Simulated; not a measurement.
# NaRu3: one candidate structure

Aim: relax NaRu3 from this start, TiAl3 (D0_22) type (I4/mmm, No. 139), and see where it ends.

Program: an electronic-structure code. Level of theory: DFT PBE, scalar-relativistic, plane waves, PAW. These are calculated values, not measurements.

**1. The starting structure**

Symmetry: I4/mmm, No. 139, tetragonal system. Conventional cell: a = 3.770 Å, b = 3.770 Å, c = 8.422 Å, α = 90.00°, β = 90.00°, γ = 90.00°. Na (site symmetry 4/mmm) has 12 Ru at 2.67 to 2.83 Å as nearest neighbours. Ru (site symmetry 4/mmm) is surrounded by 4 Na at 2.67 Å and 8 Ru at 2.83 Å. Ru (site symmetry -4m2) is surrounded by 8 Ru at 2.67 to 2.83 Å and 4 Na at 2.83 Å.

Coordinates:

```
Na Ru
1.0
    -1.88525    1.88525    4.21121
     1.88525   -1.88525    4.21121
     1.88525    1.88525   -4.21121
Na Ru
1 3
Direct
  0.00000 0.00000 0.00000
  0.50000 0.50000 0.00000
  0.25000 0.75000 0.50000
  0.75000 0.25000 0.50000
```

**2. Probe: one point at the start**

File input.yaml:

```yaml
crystal:
  lattice:
    - [-1.8852488781, 1.8852488781, 4.2112052863]
    - [1.8852488781, -1.8852488781, 4.2112052863]
    - [1.8852488781, 1.8852488781, -4.2112052863]
  atoms:
    - { symbol: Na, position: [0.0, 0.0, 0.0] }
    - { symbol: Ru, position: [0.5, 0.5, 0.0] }
    - { symbol: Ru, position: [0.25, 0.75, 0.5] }
    - { symbol: Ru, position: [0.75, 0.25, 0.5] }
basis:
  ecutwfc: 420
kpoints:
  mp_grid: { grid: [6, 6, 6] }
hamiltonian:
  xc: pbe
scf:
  occupations: { method: gaussian, width: 0.1 }
  lower_state_search: "off"
output:
  forces: true
  stress: true
  eigenvalues: true
```

The run is started by

```bash
$ dft run input.yaml --threads 1 --pin off --max-ram 2560MiB --backend cpu --events-out ev --progress --plain --runs-dir out
```

The program printed (excerpt; [...] marks lines left out):

```text
[...]
SCF converged after 8 iterations
Free energy (F): -19119.042330 eV
[...]
E sigma→0 (E₀):  -19119.030347 eV
Entropy (-TS):   -0.023965 eV (-5.991 meV/atom)
Fermi energy:    16.907504 eV
[...]
--- Forces (eV/Å), atoms counted from 1 ---
  atom   1  Na    -0.00000000     0.00000000     0.00000000
  atom   2  Ru     0.00000000     0.00000000    -0.00000000
  atom   3  Ru     0.00000000     0.00000000     0.00000000
  atom   4  Ru     0.00000000     0.00000000     0.00000000
[...]
--- Stress (GPa, compression-positive) ---
       -1.715525       0.000000       0.000000
        0.000000      -1.715525       0.000000
        0.000000       0.000000      -8.181955
  P = ⅓ Tr σ = -3.8710 GPa (-38.710 kbar)
--- Band table (eV; the first three rows and the last of 30) ---
[...]
```

Wall time 3.1 s (1 thread of Arm Neoverse V2, shared host); peak memory 0.35 GiB.

The probe gives pressure -3.9 GPa, largest force 0.00 eV/Å, gap on this mesh none (metal). By this gap the next run takes a mesh of 18×18×18.

(Continued in part 2 of 3.)
